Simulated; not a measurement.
# C3H12AlN (SMILES C[N+](C)(C)[AlH3-]): B3LYP/6-31G(d) (spherical functions)

What is the electronic atomisation energy of C3H12AlN at B3LYP/6-31G* (spherical functions)? 

The calculation is run with an electronic-structure code.

63 further runs of the same task are left out: 4 that didn't finish, 59 set aside as unsound or not needed.

### 1 Starting point

C3H12AlN has 17 atoms, charge 0, and is taken as a singlet. SMILES: `C[N+](C)(C)[AlH3-]`. The shape is that of a PBE0-D4/def2-TZVP optimisation.

Bond lengths: C1–N2 1.467 Å, N2–C3 1.467 Å, N2–C4 1.467 Å, N2–Al5 2.053 Å, C1–H6 1.090 Å, C1–H7 1.096 Å, C1–H8 1.090 Å, C3–H9 1.090 Å, C3–H10 1.090 Å, C3–H11 1.096 Å, C4–H12 1.090 Å, C4–H13 1.096 Å, C4–H14 1.090 Å, Al5–H15 1.606 Å, Al5–H16 1.606 Å, Al5–H17 1.606 Å. Some angles: C1–N2–C3 110.1°, C1–N2–C4 110.1°, C1–N2–Al5 108.8°, C3–N2–C4 110.1°, C3–N2–Al5 108.8°, C4–N2–Al5 108.8°, N2–C1–H6 109.2°, N2–C1–H7 110.6°, N2–C1–H8 109.2°, N2–C3–H9 109.2°.

### 2 A single-point energy at B3LYP/6-31G(d) (spherical functions)

run.yaml reads:

```yaml
crystal:
  periodic: [false, false, false]
  atoms:
    - symbol: C
      position_ang: [-0.410030, 0.333490, -1.422360]
    - symbol: N
      position_ang: [0.091540, -0.040900, -0.095470]
    - symbol: C
      position_ang: [1.374430, 0.621560, 0.164800]
    - symbol: C
      position_ang: [0.248370, -1.496930, -0.007280]
    - symbol: Al
      position_ang: [-1.266110, 0.565730, 1.320390]
    - symbol: H
      position_ang: [-0.544290, 1.414480, -1.463590]
    - symbol: H
      position_ang: [0.293440, 0.022320, -2.203250]
    - symbol: H
      position_ang: [-1.374660, -0.145770, -1.589950]
    - symbol: H
      position_ang: [1.721230, 0.353090, 1.162760]
    - symbol: H
      position_ang: [1.236220, 1.701960, 0.121050]
    - symbol: H
      position_ang: [2.123090, 0.318450, -0.576240]
    - symbol: H
      position_ang: [0.596680, -1.760740, 0.991400]
    - symbol: H
      position_ang: [0.969260, -1.853650, -0.751970]
    - symbol: H
      position_ang: [-0.717070, -1.973220, -0.178530]
    - symbol: H
      position_ang: [-1.270920, 2.146180, 1.036030]
    - symbol: H
      position_ang: [-2.552060, -0.268800, 0.842230]
    - symbol: H
      position_ang: [-0.519120, 0.062750, 2.649950]
basis:
  gaussian: {orbitals: 6-31G_st_-spherical.json}
output: {orbitals: {seedname: orbitals}}
hamiltonian: {xc: {name: B3LYP}}
accuracy: high
```

The basis set 6-31G* is read from a file made from the Basis Set Exchange's data (not shown).

On the command line:

```
$ dft run run.yaml --threads 1 --pin off --max-ram 3480MiB --events-out events.jsonl --progress --plain --runs-dir runs
```

Standard output:

```text
Warning: RAYON_NUM_THREADS=1 ignored (pool sized by the plan → 1); use --threads N
Functional definition: B3LYP
  name "B3LYP"
  parameter a0 = 0.2
  parameter ax = 0.72
  parameter ac = 0.81
  exchange = (1 - a0 - ax)*slater_x + ax*b88_x + a0*exact_x
  correlation = (1 - ac)*vwn_rpa_c + ac*lyp_c
2577 factors; integrals over basis functions are off by at most 3.6e-9 eV
mean field evaluation 1: about -11387.9832 eV, gradient 4.8e1 eV
mean field evaluation 2: about -11386.2320 eV, gradient 5.5e1 eV
mean field evaluation 4: about -11393.6717 eV, gradient 2.9e0 eV
mean field evaluation 8: about -11394.0111 eV, gradient 1.4e-1 eV
mean field evaluation 16: about -11394.0111 eV, gradient 1.0e-5 eV
mean field -11394.01114004 eV, -418.7221862585 hartree, gradient 6.3e-8 eV, S^2 0.000000; 0 other end points of the search recorded, 0 dependent functions left out
reference -11394.01118693 eV, -418.7221879817 hartree; 25, 25 occupied and 73, 73 virtual orbitals, 2577 factors
Total energy: -11394.01118693 eV, -418.7221879817 hartree
```

It took 12 s on 1 thread of Intel Xeon Platinum 8488C (Sapphire Rapids), shared host; peak memory 0.44 GiB.

### 3 The Al atom at the same level

input.yaml reads:

```yaml
crystal:
  periodic: [false, false, false]
  atoms:
    - {symbol: Al, position_ang: [0.000000, 0.000000, 0.000000]}
basis:
  gaussian:
    orbitals: 6-31G_st_-spherical.json
magnetization:
  spin_polarized: true
  initial_magnetization: 1
hamiltonian:
  xc: {name: B3LYP}
accuracy: high
```

The basis set 6-31G* is read from a file made from the Basis Set Exchange's data (not shown).

Run the same way, it converges to -242.36652 Eh (log not shown).

### 4 The C atom, same level

input.yaml reads:

```yaml
crystal:
  periodic: [false, false, false]
  atoms:
    - {symbol: C, position_ang: [0.000000, 0.000000, 0.000000]}
basis:
  gaussian:
    orbitals: 6-31G_st_-spherical.json
magnetization:
  spin_polarized: true
  initial_magnetization: 2
hamiltonian:
  xc: {name: B3LYP}
accuracy: high
```

The basis set 6-31G* is read from a file made from the Basis Set Exchange's data (not shown).

On the command line:

```
$ dft run input.yaml --threads 1 --pin off --max-ram 3480MiB --events-out events.jsonl --progress --plain --runs-dir runs
```

Standard output:

```text
Warning: RAYON_NUM_THREADS=1 ignored (pool sized by the plan → 1); use --threads N
Functional definition: B3LYP
  name "B3LYP"
  parameter a0 = 0.2
  parameter ax = 0.72
  parameter ac = 0.81
  exchange = (1 - a0 - ax)*slater_x + ax*b88_x + a0*exact_x
  correlation = (1 - ac)*vwn_rpa_c + ac*lyp_c
96 factors; integrals over basis functions are off by at most 1.1e-9 eV
mean field evaluation 1: about -1029.7320 eV, gradient 3.6e0 eV
mean field evaluation 2: about -1029.7994 eV, gradient 1.0e0 eV
mean field evaluation 4: about -1029.8062 eV, gradient 2.3e-1 eV
mean field evaluation 8: about -1029.8066 eV, gradient 6.7e-6 eV
mean field -1029.80656969 eV, -37.8446934081 hartree, gradient 9.8e-9 eV, S^2 2.001951; 0 other end points of the search recorded, 0 dependent functions left out
reference -1029.80658741 eV, -37.8446940593 hartree; 4, 2 occupied and 10, 12 virtual orbitals, 96 factors
Total energy: -1029.80658741 eV, -37.8446940593 hartree
```

Wall time 0.24 s (1 thread of Intel Xeon Platinum 8488C (Sapphire Rapids), shared host).

### 5 The H atom at the same level

input.yaml reads:

```yaml
crystal:
  periodic: [false, false, false]
  atoms:
    - {symbol: H, position_ang: [0.000000, 0.000000, 0.000000]}
basis:
  gaussian:
    orbitals: "6-31G*"
hamiltonian:
  xc: {name: B3LYP}
magnetization:
  spin_polarized: true
  initial_magnetization: 1
accuracy: high
```

Run the same way, it converges to -0.50027 Eh (log not shown).

### 6 The N atom, same level

in.yaml reads:

```yaml
crystal:
  periodic: [false, false, false]
  atoms:
    - symbol: N
      position_ang: [0.000000, 0.000000, 0.000000]
basis:
  gaussian: {orbitals: 6-31G_st_-spherical.json}
magnetization: {spin_polarized: true, initial_magnetization: 3}
hamiltonian: {xc: {name: B3LYP}}
accuracy: high
```

The basis set 6-31G* is read from a file made from the Basis Set Exchange's data (not shown).

Run the same way, it converges to -54.58288 Eh (log not shown).

### 7 Results

At B3LYP/6-31G* (spherical functions):

| quantity | value |
| --- | --- |
| molecule: total energy | -418.72219 Eh |
| molecule: HOMO energy | -7.04 eV |
| molecule: LUMO energy | 0.69 eV |
| molecule: HOMO–LUMO gap | 7.73 eV |
| Al atom: total energy | -242.36652 Eh |
| Al atom: ⟨S²⟩ | 0.752 |
| C atom: total energy | -37.84469 Eh |
| C atom: ⟨S²⟩ | 2.002 |
| H atom: total energy | -0.50027 Eh |
| H atom: ⟨S²⟩ | 0.750 |
| N atom: total energy | -54.58288 Eh |
| N atom: ⟨S²⟩ | 3.752 |
| electronic atomisation energy | 60.829 eV |

What this shows: Taking the molecule apart into free atoms costs 60.83 eV (1403 kcal/mol), before zero-point energy and without spin-orbit coupling.
